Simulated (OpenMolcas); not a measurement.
# Sm³⁺ among point charges: CASSCF levels and susceptibility

How does a field of 8 point charges split the states of Sm³⁺, and what χT follows?

Method: state-averaged CASSCF, spin-orbit coupling by RASSI with atomic mean-field integrals. Code: OpenMolcas 26.06.

## (1) The atom as given

```
Species                           : Sm³⁺ (samarium, Z = 62, 59 electrons)
Basis                             : ANO-RCC-VDZP [7s6p4d2f1g], 68 functions
Scalar Hamiltonian                : DKH2, point nucleus
Inactive shells                   : 1s 2s 2p 3s 3p 3d 4s 4p 4d 5s 5p
Active space                      : 5 electrons in 7 orbitals (4f)
Some configurations of this space : 4f5
Orbitals                          : optimised for the highest spin of each parity, averaged over all roots
```

Outer shells as boxes (Hund's rule):

4f5
```
4f [↑ ][↑ ][↑ ][↑ ][↑ ][  ][  ]
```

The ion sits among 8 point charges of -1.5 e arranged as a cube (Oh), 2.71 Å from the ion.

Each step is its own input file, run in one work folder so that later steps find the files of earlier ones. Labels, J, g values, rates, χT and fits are worked out afterwards by a script from the matrices that RASSI stores. The input lists half of the charges; inversion (Group=XYZ) makes the rest.

## (2) Basis and integrals

Input file a.inp:

```
&GATEWAY
Coord
1

Sm 0.0 0.0 0.0
Basis=ANO-RCC-VDZP
Group=XYZ
NoMove
AngMom=0.0 0.0 0.0
AMFI
XField
4 Angstrom 0
1.564619 1.564619 1.564619 -1.500000
1.564619 1.564619 -1.564619 -1.500000
1.564619 -1.564619 1.564619 -1.500000
1.564619 -1.564619 -1.564619 -1.500000
&SEWARD
```

Run with:

```console
$ OMP_NUM_THREADS=1 MOLCAS_MEM=2252 MOLCAS_PROJECT=a pymolcas a.inp > a.log
```

Output:

```text
Basis set label: SM.ANO-RCC...7S6P4D2F1G.

      Electronic valence basis set:
      ------------------
      Associated Effective Charge  62.000000 au
      Associated Actual Charge     62.000000 au
      Nuclear Model: Point charge

      Shell  nPrim  nBasis  Cartesian Spherical Contaminant
         s      25       7        X
         p      22       6        X
         d      15       4                 X
         f      11       2                 X
         g       4       1                 X
                  Relativistic Douglas-Kroll-Hess integrals:
                    - DKH order of Hamiltonian: 2
                    - DKH order of Properties : 0
                  Atomic mean-field integrals
```

## (3) Reference wave functions, sextets of odd parity, 21 roots

Input file a.inp:

```
&RASSCF
FileOrb=start.orb
Symmetry=2
Spin=6
nActEl=5 0 0
Inactive=15 12
Ras2=0 7
CIRoot=21 21 1
SDav=21
CIMx=300
Iter=120 100
PrWF=0.3
OrbListing=Nothing
MaxOrb=0
>>> COPY $Project.JobIph JOB001
```

Run with:

```console
$ OMP_NUM_THREADS=1 MOLCAS_MEM=2252 MOLCAS_PROJECT=a pymolcas a.inp > a.log
```

start.orb holds the contracted functions of the basis, ordered by shell, or the orbitals of the step before.

Output, cut to the lines that bear on the results:

```text
[...]
      Number of active orbitals                  7
[...]
      Spin quantum number                      2.5
[...]
      Active orbitals                            0   7
[...]
      Number of CSFs                            21
      Number of root(s) required                21
[...]
      Convergence after 10 iterations
[...]
      Natural orbitals and occupation numbers for root  1
      sym 2:   0.400838   0.400838   0.963788   0.963788   1.000000   0.635374   0.635374
      Natural orbitals and occupation numbers for root  2
      sym 2:   1.000000   0.997942   0.470816   0.997942   0.470816   0.531242   0.531242
      Natural orbitals and occupation numbers for root  3
      sym 2:   1.000000   0.532129   0.532129   0.997862   0.470009   0.470009   0.997862
::    RASSCF root number  1 Total energy: -10424.13250110
::    RASSCF root number  2 Total energy: -10424.13250110
::    RASSCF root number  3 Total energy: -10424.13250110
[...]
::    RASSCF root number 18 Total energy: -10424.10128714
::    RASSCF root number 19 Total energy: -10423.98905793
::    RASSCF root number 20 Total energy: -10423.98905793
::    RASSCF root number 21 Total energy: -10423.98905793
```

## (4) Reference wave functions, quartets of odd parity, 162 roots

Input file a.inp:

```
&RASSCF
FileOrb=start.orb
Symmetry=2
Spin=4
nActEl=5 0 0
Inactive=15 12
Ras2=0 7
CIRoot=162 162 1
SDav=224
CIMx=300
Iter=120 100
PrWF=0.3
OrbListing=Nothing
MaxOrb=0
CIOnly
>>> COPY $Project.JobIph JOB002
```

Run with:

```console
$ OMP_NUM_THREADS=1 MOLCAS_MEM=2252 MOLCAS_PROJECT=a pymolcas a.inp > a.log
```

Output, cut to the lines that bear on the results:

```text
[...]
      Number of active orbitals                  7
[...]
      Spin quantum number                      1.5
[...]
      Active orbitals                            0   7
[...]
      Number of CSFs                           224
      Number of root(s) required               162
[...]
      Natural orbitals and occupation numbers for root  1
      sym 2:   0.655391   0.508985   0.882862   0.872044   0.692384   0.735614   0.652719
      Natural orbitals and occupation numbers for root  2
      sym 2:   0.796334   0.508985   0.659423   0.902457   0.663555   0.654161   0.815085
      Natural orbitals and occupation numbers for root  3
      sym 2:   0.953317   0.475948   0.603072   0.849686   0.634222   0.849589   0.634167
::    RASSCF root number  1 Total energy: -10424.03045131
::    RASSCF root number  2 Total energy: -10424.03045131
::    RASSCF root number  3 Total energy: -10424.03043936
[...]
::    RASSCF root number 27 Total energy: -10424.02850425
::    RASSCF root number 28 Total energy: -10424.02850425
::    RASSCF root number 29 Total energy: -10424.02845031
::    RASSCF root number 30 Total energy: -10424.02845031
```

CIOnly: the orbitals of an earlier block are kept, and only the CI is solved.

## (5) Reference wave functions, doublets of odd parity, 162 roots

Input file a.inp:

```
&RASSCF
FileOrb=start.orb
Symmetry=2
Spin=2
nActEl=5 0 0
Inactive=15 12
Ras2=0 7
CIRoot=162 162 1
SDav=490
CIMx=300
Iter=120 100
PrWF=0.3
OrbListing=Nothing
MaxOrb=0
CIOnly
>>> COPY $Project.JobIph JOB003
```

Output, cut to the lines that bear on the results:

```text
[...]
      Number of active orbitals                  7
[...]
      Spin quantum number                      0.5
[...]
      Active orbitals                            0   7
[...]
      Number of CSFs                           490
      Number of root(s) required               162
[...]
      Natural orbitals and occupation numbers for root  1
      sym 2:   0.813806   0.444494   0.704696   0.813806   0.704696   0.704696   0.813806
      Natural orbitals and occupation numbers for root  2
      sym 2:   0.839653   0.477152   0.609749   0.880785   0.711845   0.712871   0.767946
      Natural orbitals and occupation numbers for root  3
      sym 2:   0.938748   0.477762   0.613735   0.840097   0.691644   0.701271   0.736743
::    RASSCF root number  1 Total energy: -10423.97927290
::    RASSCF root number  2 Total energy: -10423.97922011
::    RASSCF root number  3 Total energy: -10423.97922011
[...]
::    RASSCF root number 27 Total energy: -10423.97168982
::    RASSCF root number 28 Total energy: -10423.97157082
::    RASSCF root number 29 Total energy: -10423.97157082
::    RASSCF root number 30 Total energy: -10423.97142916
```

CIOnly: the orbitals of an earlier block are kept, and only the CI is solved.

## (6) RASSI: spin-orbit coupling between the states

Input file a.inp:

```
&RASSI
NrOfJobIphs=3 21 108 40
1 2 3 4 5 6 7 8 9 10 11 12 13 14 15 16 17 18 19 20 21
1 2 3 4 5 6 7 8 9 10 11 12 13 14 15 16 17 18 19 20 21 22 23 24 25 26 27
28 29 30 31 32 33 34 35 36 37 38 39 40 41 42 43 44 45 46 47 48 49 50 51
52 53 54 55 56 57 58 59 60 61 62 63 64 65 66 67 68 69 70 71 72 73 74 75
76 77 78 79 80 81 82 83 84 85 86 87 88 89 90 91 92 93 94 95 96 97 98 99
100 101 102 103 104 105 106 107 108
1 2 3 4 5 6 7 8 9 10 11 12 13 14 15 16 17 18 19 20 21 22 23 24 25 26 27
28 29 30 31 32 33 34 35 36 37 38 39 40
IphNames
JOB001
JOB002
JOB003
EJob
SpinOrbit
DIPRint=1.0
SOCoupling=1000.0
Subsets=2
Property=9
'ANGMOM' 1 'ANGMOM' 2 'ANGMOM' 3 'MLTPL  1' 1 'MLTPL  1' 2 'MLTPL  1' 3
'AMFI' 1 'AMFI' 2 'AMFI' 3
SOProperty=3
'ANGMOM' 1 'ANGMOM' 2 'ANGMOM' 3
```

Output, cut to the lines that bear on the results:

```text
SPIN-FREE ENERGIES:
  (Shifted by EMIN (a.u.) =     -10424.1325010983)
 SF State       Relative EMIN(au)   Rel lowest level(eV)    D:o, cm**(-1)      L_eff
     1             0.0000000000        0.0000000000              0.0000         5.0
     2             0.0000000000        0.0000000000              0.0000         5.0
     3             0.0000000000        0.0000000000              0.0000         5.0
     4             0.0000069864        0.0001901083              1.5333         5.0
     5             0.0000069864        0.0001901083              1.5333         5.0
     6             0.0000069864        0.0001901083              1.5333         5.0
     7             0.0006732152        0.0183191180            147.7537         5.0
     8             0.0006732152        0.0183191180            147.7537         5.0
     9             0.0007186920        0.0195566054            157.7347         5.0
    10             0.0007186920        0.0195566054            157.7347         5.0
[...]
Eigenvalues of complex Hamiltonian:
   -----------------------------------
  (Shifted by EMIN (a.u.) =     -10424.1325010983)
 SO State       Relative EMIN(au)   Rel lowest level(eV)    D:o, cm**(-1)     J-value
     1            -0.0204925587        0.0000000011              0.0000         2.2
     2            -0.0204925587        0.0000000000              0.0000         1.7
     3            -0.0204925587        0.0000000000              0.0000         1.7
     4            -0.0204925587        0.0000000011              0.0000         2.2
     5            -0.0202284026        0.0071880545             57.9756         2.0
     6            -0.0202284026        0.0071880545             57.9756         2.0
     7            -0.0155446118        0.1346404927           1085.9488         2.8
     8            -0.0155446118        0.1346404927           1085.9488         2.8
     9            -0.0154632390        0.1368547601           1103.8081         2.8
    10            -0.0154632390        0.1368547601           1103.8081         2.8
    11            -0.0154039764        0.1384673774           1116.8147         2.7
[...]
```

These steps: 63 s of run time, 1 thread, shared host.

Spin-free states, with their symmetry labels:

| state | degeneracy | E (cm-1) | free-ion L (%) |
| --- | --- | --- | --- |
| 6T1 | 3 | 0 | H (100) |
| 6T2 | 3 | 2 | H (100) |
| 6E | 2 | 148 | H (100) |
| 6T1 | 3 | 158 | H (100) |
| 6T1 | 3 | 6789 | F (100) |
| 6T2 | 3 | 6804 | F (100) |
| 6A2 | 1 | 6851 | F (100) |
| 4E | 2 | 22397 | I (100) |
| 4T2 | 3 | 22400 | I (98) |
| 4A2 | 1 | 22411 | I (94) |
| 4T2 | 3 | 22517 | I (96) |
| 4T1 | 3 | 22543 | I (95) |
| 4A1 | 1 | 22570 | I (99) |
| 4T1 | 3 | 22711 | F (94) |
| 4T1 | 3 | 22731 | M (98) |
| 4T2 | 3 | 22741 | M (99) |
| 4T2 | 3 | 22770 | F (91) |
| 4A2 | 1 | 22813 | F (89) |
| 4E | 2 | 22825 | M (100) |
| 4T1 | 3 | 22837 | M (100) |
| 4A1 | 1 | 22904 | M (99) |
| 4T1 | 3 | 22928 | M (98) |
| 4T2 | 3 | 22944 | M (96) |
| 4A2 | 1 | 22958 | M (93) |

With spin-orbit coupling:

```
E (cm-1)  Degeneracy  Label  2S+1     J  abs mJ (%)               g
     0.0           4     Γ8     6  2.50    1/2 (50)                
    58.0           2     Γ7     6  2.51    3/2 (83)  0.71 0.71 0.71
    1086           2     Γ7     6  3.50    5/2 (75)  2.71 2.71 2.71
    1104           2     Γ6     6  3.50    1/2 (58)  1.84 1.84 1.84
    1117           4     Γ8     6  3.50    3/2 (37)                
    2388           4     Γ8     6  4.50    7/2 (47)                
    2403           2     Γ6     6  4.50    1/2 (58)  3.84 3.84 3.84
    2415           4     Γ8     6  4.50    3/2 (32)                
    3840           4     Γ8     6  5.50    1/2 (27)                
    3851           4     Γ8     6  5.50    5/2 (36)                
    3852           2     Γ6     6  5.50    7/2 (73)  4.44 4.44 4.44
    3859           2     Γ7     6  5.50    3/2 (46)  4.37 4.37 4.37
    5366           4     Γ8     6  6.50    1/2 (43)                
    5374           2     Γ7     6  6.50    3/2 (56)  2.03 2.03 2.03
    5404           2     Γ7     6  6.50    5/2 (57)  1.22 1.22 1.22
    5415           4     Γ8     6  6.50    7/2 (37)                
    5424           2     Γ6     6  6.50    9/2 (69)  6.44 6.44 6.44
    6938           2     Γ6     6  7.50    1/2 (52)  6.65 6.65 6.65
    6938           4     Γ8     6  7.50   15/2 (33)                
    7032           2     Γ7     6  7.50   13/2 (40)  7.55 7.55 7.55
    7042           4     Γ8     6  7.50    7/2 (33)                
    7069           4     Γ8     6  7.50   11/2 (44)                
    8172           2     Γ6     6  0.51   1/2 (100)  0.65 0.65 0.65
    8465           4     Γ8     6  1.50    1/2 (50)
```

The table of states holds 24 of 67 computed; the rest, higher up, is left out. Principal g values are given for doublets only; a zero marks a field direction without first-order Zeeman splitting.

Powder χT (cm³ K/mol): 0.05 at 2 K, 0.06 at 5 K, 0.06 at 10 K, 0.08 at 20 K, 0.11 at 50 K, 0.16 at 100 K, 0.19 at 150 K, 0.23 at 200 K, 0.27 at 250 K, 0.31 at 300 K.

Stevens parameters of the J = 5/2 multiplet, 58 cm⁻¹ wide (cm⁻¹): B40 = -1.608e-01, B44 = -8.068e-01.

Orbitals of the lowest block (energies include the constant potential of the surroundings):

| shell | space | energy (hartree) | mean occupation | ⟨r²⟩ (bohr²) |
| --- | --- | --- | --- | --- |
| 1s | inactive | -1726.3986 | 2.000 | 0.000671 |
| 2s | inactive | -285.5329 | 2.000 | 0.0110 |
| 2p | inactive | -254.8725 | 6.000 | 0.00886 |
| 3s | inactive | -63.4794 | 2.000 | 0.0737 |
| 3p | inactive | -53.6304 | 6.000 | 0.0737 |
| 3d | inactive | -40.0470 | 10.000 | 0.0625 |
| 4s | inactive | -12.4874 | 2.000 | 0.378 |
| 4p | inactive | -9.1333 | 6.000 | 0.425 |
| 4d | inactive | -4.2504 | 10.000 | 0.520 |
| 4f | RAS2 |  | 5.000 | 0.947 |
| 5s | inactive | -0.6577 | 2.000 | 2.22 |
| 5p | inactive | 0.2802 | 6.000 | 2.90 |

## (7) What came out

```
                                            quantity                            value
                                              method                           CASSCF
                              spin-free ground state  6T1, 3-fold in its orbital part
first state of the same spin within the active space                 6T2 at 1.53 cm⁻¹
                                        lowest level                        4-fold Γ8
                                          next level                        58.0 cm⁻¹
                                         χT at 300 K                   0.31 cm³ K/mol
                           effective moment at 300 K                          1.56 μB
```

In words: The spin-free ground state (6T1) comes to 100 % from free-ion H terms and keeps the highest spin of the shell. The quartets, doublets rest on orbitals optimised for another spin in at least one step, which raises them against the optimised states. Not all states of the active space went into the spin-orbit step. High states of lower spin are left out of the spin-orbit mixing, and CASSCF puts spin-flip levels too high. This is an electrostatic model: the charges have no orbitals.

Time and hardware: the OpenMolcas run behind this needed 63 s (wall time) on one thread (processor not recorded).
